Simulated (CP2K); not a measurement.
# BaS (SMILES [S][Ba]) at PBE/DZVP-MOLOPT-SR-GTH (core potential)

Aim: the vertical ionisation energy of BaS at PBE/DZVP-MOLOPT-SR-GTH (core potential), from 2 runs. 

Program for the calculation: CP2K 2026.2.

2 further runs of the same task are left out: 1 that didn't finish, 1 set aside as unsound or not needed.

## 1. The structure to begin with

The species is BaS (2 atoms), meant as a singlet with charge 0. As SMILES, `[S][Ba]`. Geometry: the measured bond length.

Bond lengths: S1–Ba2 2.507 Å.

## 2. The energy at PBE/DZVP-MOLOPT-SR-GTH (core potential)

molecule.xyz reads:

```xyz
2

S      0.000000     0.000000     0.000000
Ba     0.000000     0.000000     2.507400
```

calc.inp reads:

```
&GLOBAL
  PROJECT calc
  RUN_TYPE ENERGY
  PRINT_LEVEL MEDIUM
&END GLOBAL
&FORCE_EVAL
  METHOD QS
  &DFT
    BASIS_SET_FILE_NAME BASIS_MOLOPT
    POTENTIAL_FILE_NAME GTH_POTENTIALS
    &QS
      METHOD GPW
      EPS_DEFAULT 1.0E-10
    &END QS
    &MGRID
      CUTOFF 400
      REL_CUTOFF 50
      NGRIDS 4
    &END MGRID
    &POISSON
      PERIODIC NONE
      POISSON_SOLVER MULTIPOLE
    &END POISSON
    &SCF
      SCF_GUESS ATOMIC
      EPS_SCF 1.0E-06
      MAX_SCF 40
      &OT
        MINIMIZER DIIS
        PRECONDITIONER FULL_ALL
      &END OT
      &OUTER_SCF
        EPS_SCF 1.0E-06
        MAX_SCF 8
      &END OUTER_SCF
    &END SCF
    &XC
      &XC_FUNCTIONAL PBE
      &END XC_FUNCTIONAL
    &END XC
    &PRINT
      &MOMENTS
        PERIODIC F
        REFERENCE COM
        MAX_MOMENT 1
      &END MOMENTS
      &MO_CUBES
        NLUMO 5
        NHOMO -1
        WRITE_CUBE F
      &END MO_CUBES
      &HIRSHFELD OFF
      &END HIRSHFELD
    &END PRINT
  &END DFT
  &SUBSYS
    &CELL
      ABC 9.4 9.4 11.9
      PERIODIC NONE
    &END CELL
    &TOPOLOGY
      COORD_FILE_NAME molecule.xyz
      COORD_FILE_FORMAT XYZ
      &CENTER_COORDINATES
      &END CENTER_COORDINATES
    &END TOPOLOGY
    &KIND S
      BASIS_SET DZVP-MOLOPT-SR-GTH-q6
      POTENTIAL GTH-PBE-q6
    &END KIND
    &KIND Ba
      BASIS_SET DZVP-MOLOPT-SR-GTH-q10
      POTENTIAL GTH-PBE-q10
    &END KIND
  &END SUBSYS
&END FORCE_EVAL
```

Started as:

```bash
$ OMP_NUM_THREADS=1 cp2k.psmp calc.inp > calc.out
```

Output:

```text
CP2K| version string:                                       CP2K version 2026.2
[...]
 GLOBAL| Method name                                                        CP2K
[...]
 GLOBAL| Run type                                                         ENERGY
[...]
 DFT| Spin restricted Kohn-Sham (RKS) calculation                            RKS
 DFT| Multiplicity                                                             1
[...]
 DFT| Charge                                                                   0
[...]
 FUNCTIONAL| PBE:
 QS| Method:                                                                 GPW
[...]
 QS| Density cutoff [a.u.]:                                                200.0
[...]
 QS| Relative density cutoff [a.u.]:                                        25.0
[...]
                             - Atoms:                                          2
[...]
                             - Spherical basis functions:                     27
[...]
 Number of electrons:                                                         16
[...]
     1 OT DIIS     0.15E+00    1.3     0.10790378       -35.2237451266 -3.52E+01
[...]
    20 OT DIIS     0.15E+00    1.3     0.00000053       -35.6626430794 -3.33E-11
  *** SCF run converged in    20 steps ***
[...]
  Overlap energy of the core charge distribution:               0.00000000005471
  Self energy of the core charge distribution:                -76.41932983504002
  Core Hamiltonian energy:                                     15.79453634907479
  Hartree energy:                                              30.98959571295421
  Exchange-correlation energy:                                 -6.02744530648712
  Total energy:                                               -35.66264307944341
[...]
                     Mulliken Population Analysis
 #  Atom  Element  Kind  Atomic population                           Net charge
       1     S        1          6.633037                             -0.633037
       2     Ba       2          9.366963                              0.633037
 # Total charge                             16.000000                  0.000000
[...]
  Dipole moment [Debye]
    X=  0.3126898E-05 Y= -0.3693565E-05 Z=  0.8684332E+01  Total=      8.6843315
[...]
 HOMO - LUMO gap [eV] :    1.472985
 ENERGY| Total FORCE_EVAL ( QS ) energy [hartree]            -35.662643079443413
[...]
```

It took 29 s on 1 thread of Arm Neoverse V1, shared host; peak memory 0.85 GiB.

## 3. The doublet cation

calc.inp: that of step 2 with these lines changed.

```diff
@@ -1,3 +1,3 @@
 &GLOBAL
-  PROJECT calc
+  PROJECT_NAME calc
   RUN_TYPE ENERGY
@@ -5,4 +5,5 @@
 &END GLOBAL
+
 &FORCE_EVAL
-  METHOD QS
+  METHOD Quickstep
   &DFT
@@ -10,2 +11,5 @@
     POTENTIAL_FILE_NAME GTH_POTENTIALS
+    CHARGE 1
+    MULTIPLICITY 2
+    UNRESTRICTED_KOHN_SHAM T
     &QS
@@ -27,3 +31,3 @@
       MAX_SCF 40
-      &OT
+      &OT ON
         MINIMIZER DIIS
@@ -33,3 +37,3 @@
         EPS_SCF 1.0E-06
-        MAX_SCF 8
+        MAX_SCF 10
       &END OUTER_SCF
@@ -47,3 +51,3 @@
       &MO_CUBES
-        NLUMO 5
+        NLUMO 3
         NHOMO -1
@@ -57,8 +61,11 @@
     &CELL
-      ABC 9.4 9.4 11.9
+      ABC [angstrom] 9.4 9.4 11.9
       PERIODIC NONE
     &END CELL
+    &COORD
+      UNIT bohr
+      S      0.0000000     0.0000000     0.0000000
+      Ba     0.0000000     0.0000000     4.7382993
+    &END COORD
     &TOPOLOGY
-      COORD_FILE_NAME molecule.xyz
-      COORD_FILE_FORMAT XYZ
       &CENTER_COORDINATES
```

Started as:

```bash
$ OMP_NUM_THREADS=1 cp2k.psmp -i calc.inp -o calc.out
```

Output:

```text
CP2K| version string:                                       CP2K version 2026.2
[...]
 GLOBAL| Method name                                                        CP2K
[...]
 GLOBAL| Run type                                                         ENERGY
[...]
 DFT| Spin unrestricted (spin-polarized) Kohn-Sham calculation               UKS
 DFT| Multiplicity                                                             2
[...]
 DFT| Charge                                                                   1
[...]
 FUNCTIONAL| PBE:
 QS| Method:                                                                 GPW
[...]
 QS| Density cutoff [a.u.]:                                                200.0
[...]
 QS| Relative density cutoff [a.u.]:                                        25.0
[...]
                             - Atoms:                                          2
[...]
                             - Spherical basis functions:                     27
[...]
 Number of electrons:                                                          8
[...]
     1 OT DIIS     0.15E+00    2.1     0.07685842       -34.7434493541 -3.47E+01
[...]
    17 OT DIIS     0.15E+00    2.2     0.00000076       -35.4234174434 -6.48E-10
  *** SCF run converged in    17 steps ***
[...]
  Overlap energy of the core charge distribution:               0.00000000005471
  Self energy of the core charge distribution:                -76.41932983504002
  Core Hamiltonian energy:                                     15.46187247981102
  Hartree energy:                                              31.28784342874306
  Exchange-correlation energy:                                 -5.75380351697813
  Total energy:                                               -35.42341744340936
[...]
                     Mulliken Population Analysis
 #  Atom  Element  Kind  Atomic population (alpha,beta) Net charge  Spin moment
       1     S        1         3.519885     2.662405    -0.182290     0.857480
       2     Ba       2         4.480115     4.337595     1.182290     0.142520
 # Total charge and spin        8.000000     7.000000     1.000000     1.000000
[...]
  Dipole moment [Debye]
    X=  0.9750525E-03 Y=  0.2232292E-02 Z=  0.5929492E+01  Total=      5.9294927
[...]
 HOMO - LUMO gap [eV] :    0.341782
 ENERGY| Total FORCE_EVAL ( QS ) energy [hartree]            -35.423417443409363
[...]
```

Run time: 5.1 min. Hardware: 1 thread of Arm Neoverse V1, shared host; peak memory 1.1 GiB.

## 4. Results

At PBE/DZVP-MOLOPT-SR-GTH (core potential):

```
                                          quantity         value
                         singlet BaS: total energy  -35.66264 Eh
                        singlet BaS: dipole moment        8.68 D
                          singlet BaS: HOMO energy      -3.39 eV
                          singlet BaS: LUMO energy      -1.91 eV
                        singlet BaS: HOMO–LUMO gap       1.47 eV
                      doublet cation: total energy  -35.42342 Eh
doublet cation: HOMO energy (highest over α and β)     -10.08 eV
 doublet cation: LUMO energy (lowest over α and β)      -9.73 eV
                              doublet cation: ⟨S²⟩         0.754
vertical ionisation energy (to the doublet cation)      6.510 eV
```

**Reading.** The vertical ionisation energy comes to 6.51 eV (628 kJ/mol). The negative HOMO energy of the first species, 3.39 eV, lies 3.12 eV below that difference.
